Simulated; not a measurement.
# MnIn: a trial structure relaxed, part 2 of 2

Where does this trial cell of MnIn go when cell and atoms are let free?

DFT PBE, scalar-relativistic, plane waves, PAW. The steps go on from the part before.

## (4) Relaxation on the finer mesh

The end of the coarse run is made exact in the group found at a tolerance of 0.06 Å and reduced to its primitive cell.

The input, input.yaml:

```yaml
crystal:
  lattice:
    - [0.0, 2.7345347947, 2.7345347947]
    - [2.7345347947, 0.0, 2.7345347947]
    - [2.7345347947, 2.7345347947, 0.0]
  atoms:
    - { symbol: Mn, position: [0.5, 0.5, 0.5], spin: 3.61 }
    - { symbol: In, position: [0.0, 0.0, 0.0] }
basis:
  ecutwfc: 420
kpoints:
  mp_grid: { grid: [18, 18, 18] }
hamiltonian:
  xc: pbe
scf:
  occupations: { method: gaussian, width: 0.1 }
output:
  forces: true
  stress: true
  eigenvalues: true
  populations: true
  write_density: true
  write_potential: true
  elf: true
  volumetric_format: npy
magnetization:
  spin_polarized: true
relax:
  adjacent_minimum: "off"
  f_tol: 0.01
  max_steps: 80
  cell: { stress_tol: 0.05 }
```

Started as:

```bash
> dft run input.yaml --threads 1 --pin off --max-ram 2560MiB --backend cpu --events-out ev --progress --plain --runs-dir out
```

The program printed (excerpt; [...] marks lines left out):

```text
Warning: RAYON_NUM_THREADS=1 ignored (pool sized by the plan → 1); use --threads N
[...]
Pseudopotentials: kind: paw
Pseudopotential: Mn, paw, valence charge 15, recommended cutoff 420 eV (normal), Mn.paw
Pseudopotential: In, paw, valence charge 13, recommended cutoff 420 eV (normal), In.paw
Functional definition: PBE
[...]
Crystal: 2 atoms, lattice volume = 40.896 Å³
Basis set: ecut = 420 eV, 821 PW (Γ), exchange–correlation on 54×54×54 points (8 copies of the dense FFT grid, shifted against one another)
Bands: 20, of which v1, the nominal top of the filled ones, is band 14 counted from 1 (13 counted from 0)
Symmetry: 48 space group operations
Space group: Fm-3m (ITA 225), of the structure as read, at distance tolerance 3.4e-5 Å
Magnetic group: BNS 225.116 (UNI 1618), of the structure as read, at distance tolerance 3.4e-5 Å
k-points: 195 of 5832
[...]
Starting moments: Σ|m| = 3.61 μB on 1 of 2 sites
[...]
  k-point 0 ↑: bands = ["-68.9732", "-37.7460", "-37.7460", "-37.7460", "-2.6810", "-2.6810", "-2.5963", "-2.5963", "-2.5963", "2.7759", "9.4017", "9.4017", "9.4017", "9.9817", "9.9817", "16.8980", "16.8980", "16.8980", "20.6495", "22.3612"]
[...]
--- Relaxed structure (2 steps of the walk, 2 accepted, 1 SCFs on fresh bases) ---
  F+E_penalty+E_count = -9495.51037545 eV   max|allowed force component| = 2.143e-29 eV/Å   (the final SCF, on the basis selected at the relaxed cell)
  cell:  # Å, volume = 40.7166 Å³
    - [6.114446439474708e-34, 2.730531495794909, 2.730531495794909]
    - [2.730531495794909, 7.6430580493433856e-34, 2.730531495794909]
    - [2.730531495794909, 2.730531495794909, 1.1719355675659856e-33]
  atoms:
    - { symbol: Mn, position: [0.5, 0.5, 0.5] }
    - { symbol: In, position: [1.9955136499536923e-34, -1.6433641823148055e-34, -9.390652470370317e-35] }
--- Löwdin populations: 2 sites ---
  site symbol       q [e]    m [muB]
     0     Mn     14.2873     3.4453
     1     In     13.6386    -0.3519
  spilling = 0.002646 (of n_electrons = 28.000000)
```

Run time: 3.7 min. Hardware: 1 thread of Intel Xeon at 2.50GHz (Skylake/Cascade Lake), shared host; peak memory 0.58 GiB.

The steps of the relaxation:

| step | energy from step 1 (eV/cell) | largest force component (eV/Å) | pressure (GPa) | volume (Å³) |
| --- | --- | --- | --- | --- |
| 1 | 0.0000 | 0.0000 | -0.22 | 40.90 |
| 2 | -0.0002 | 0.0000 | -0.01 | 40.72 |
| 3 | -0.0001 | 0.0000 | -0.01 | 40.72 |

Step 1 is the start. Step 3 repeats the geometry before it on a plane-wave basis chosen anew for that cell, so its energy need not be comparable with the rows above.

Lengths and angles in the start's conventional setting:

|  | before | after | change |
| --- | --- | --- | --- |
| a (Å) | 5.469 | 5.461 | -0.1 % |
| b (Å) | 5.469 | 5.461 | -0.1 % |
| c (Å) | 5.469 | 5.461 | -0.1 % |
| volume (Å³/atom) | 20.45 | 20.36 | -0.4 % |
| shortest distance (Å) | 2.735 | 2.731 | -0.1 % |
| space group (0.01 Å) | Fm-3m | Fm-3m | same |

Forces and stress were held to the start's 48 operations: a distortion of lower symmetry was not tested.

Site by site:

| atom | moment in the atom's sphere (μB) | Löwdin electrons |
| --- | --- | --- |
| Mn1 | 3.22 | 14.29 |
| In2 | -0.10 | 13.64 |

Axes a, b and c in the maps are those of this run's conventional cell (a, b, c = 5.461, 5.461, 5.461 Å).

Density in a lattice plane of the grid's cell (edges 5.46 and 5.46 Å, at 0.000 of the third edge), which holds Mn and In.

Ten even steps from '0' (0.11 e/Å³) to '9' (28.61 e/Å³):
```
321000000024642000000012
110000000001210000000001
000000000000000000000000
000000000000000000000000
000000000000000000000000
000000000000000000000000
000000000000000000000000
210000000001110000000001
642000000012321000000024
973000000023432000000037
642000000012321000000024
210000000001110000000001
000000000000000000000000
000000000000000000000000
000000000000000000000000
000000000000000000000000
000000000000000000000000
110000000001210000000001
321000000024642000000012
432000000037973000000023
```
Columns run along the first of these edges and rows up along the second, over one cell in 24 and 20 even steps from the bottom left corner. Atoms in the plane (fractional): Mn at (0.00, 0.50), Mn at (0.50, 0.00), In at (0.00, 0.00), In at (0.50, 0.50).

ELF in the same plane.

Ten even steps from '0' (0.00) to '9' (0.90):
```
001223322468986422332210
112223321245654212332221
222223321123322112332222
333333322222222222333333
333333333333333333333333
222222333333333333322222
332112332222222223321122
654212332221112223321245
986422332210001223322468
997422332200000223322479
986422332210001223322468
654212332221112223321245
322112332222222223321123
222222333333333333322222
333333333333333333333333
333333322222222222333333
222223321122332112332222
112223321245654212332221
001223322468986422332210
000223322479997422332200
```
Columns run along the first of these edges and rows up along the second, over one cell in 24 and 20 even steps from the bottom left corner. Atoms in the plane (fractional): Mn at (0.00, 0.50), Mn at (0.50, 0.00), In at (0.00, 0.00), In at (0.50, 0.50).

Both are smooth fields of the valence electrons: close to the nuclei they are not physical.

Spin density (up less down) in a lattice plane of the grid's cell (edges 5.46 and 5.46 Å, at 0.000 of the third edge), which holds Mn and In.

Ten even steps from '0' (-0.02 e/Å³) to '9' (6.58 e/Å³):
```
000000000024642000000000
000000000001110000000000
000000000000000000000000
000000000000000000000000
000000000000000000000000
000000000000000000000000
000000000000000000000000
110000000000000000000001
642000000000000000000024
972000000000000000000027
642000000000000000000024
110000000000000000000001
000000000000000000000000
000000000000000000000000
000000000000000000000000
000000000000000000000000
000000000000000000000000
000000000001110000000000
000000000024642000000000
000000000027972000000000
```
Columns run along the first of these edges and rows up along the second, over one cell in 24 and 20 even steps from the bottom left corner. Atoms in the plane (fractional): Mn at (0.00, 0.50), Mn at (0.50, 0.00), In at (0.00, 0.00), In at (0.50, 0.50).

## (5) Outcome

What follows sums up all 2 parts. Changes of volume or cell count from the first structure of part 1.

| quantity | value |
| --- | --- |
| symmetry at the end (tolerance 0.05 Å) | space group Fm-3m (No. 225) |
| conventional cell | a = 5.461 Å, b = 5.461 Å, c = 5.461 Å, α = 90.00°, β = 90.00°, γ = 90.00° |
| volume | 20.36 Å³/atom |
| energy over the elements | +0.60 eV/atom |
| gap on the mesh | none (metal) |
| total moment | 3.09 μB/cell |

**Reading.** The space group Fm-3m (No. 225) is kept, and the volume per atom grows by 6.7 % from the first guess. With a positive formation energy it can't be a ground state. No finished test with a distortion of lower symmetry is shown, so the end may be a saddle point. Other magnetic orders were not searched.
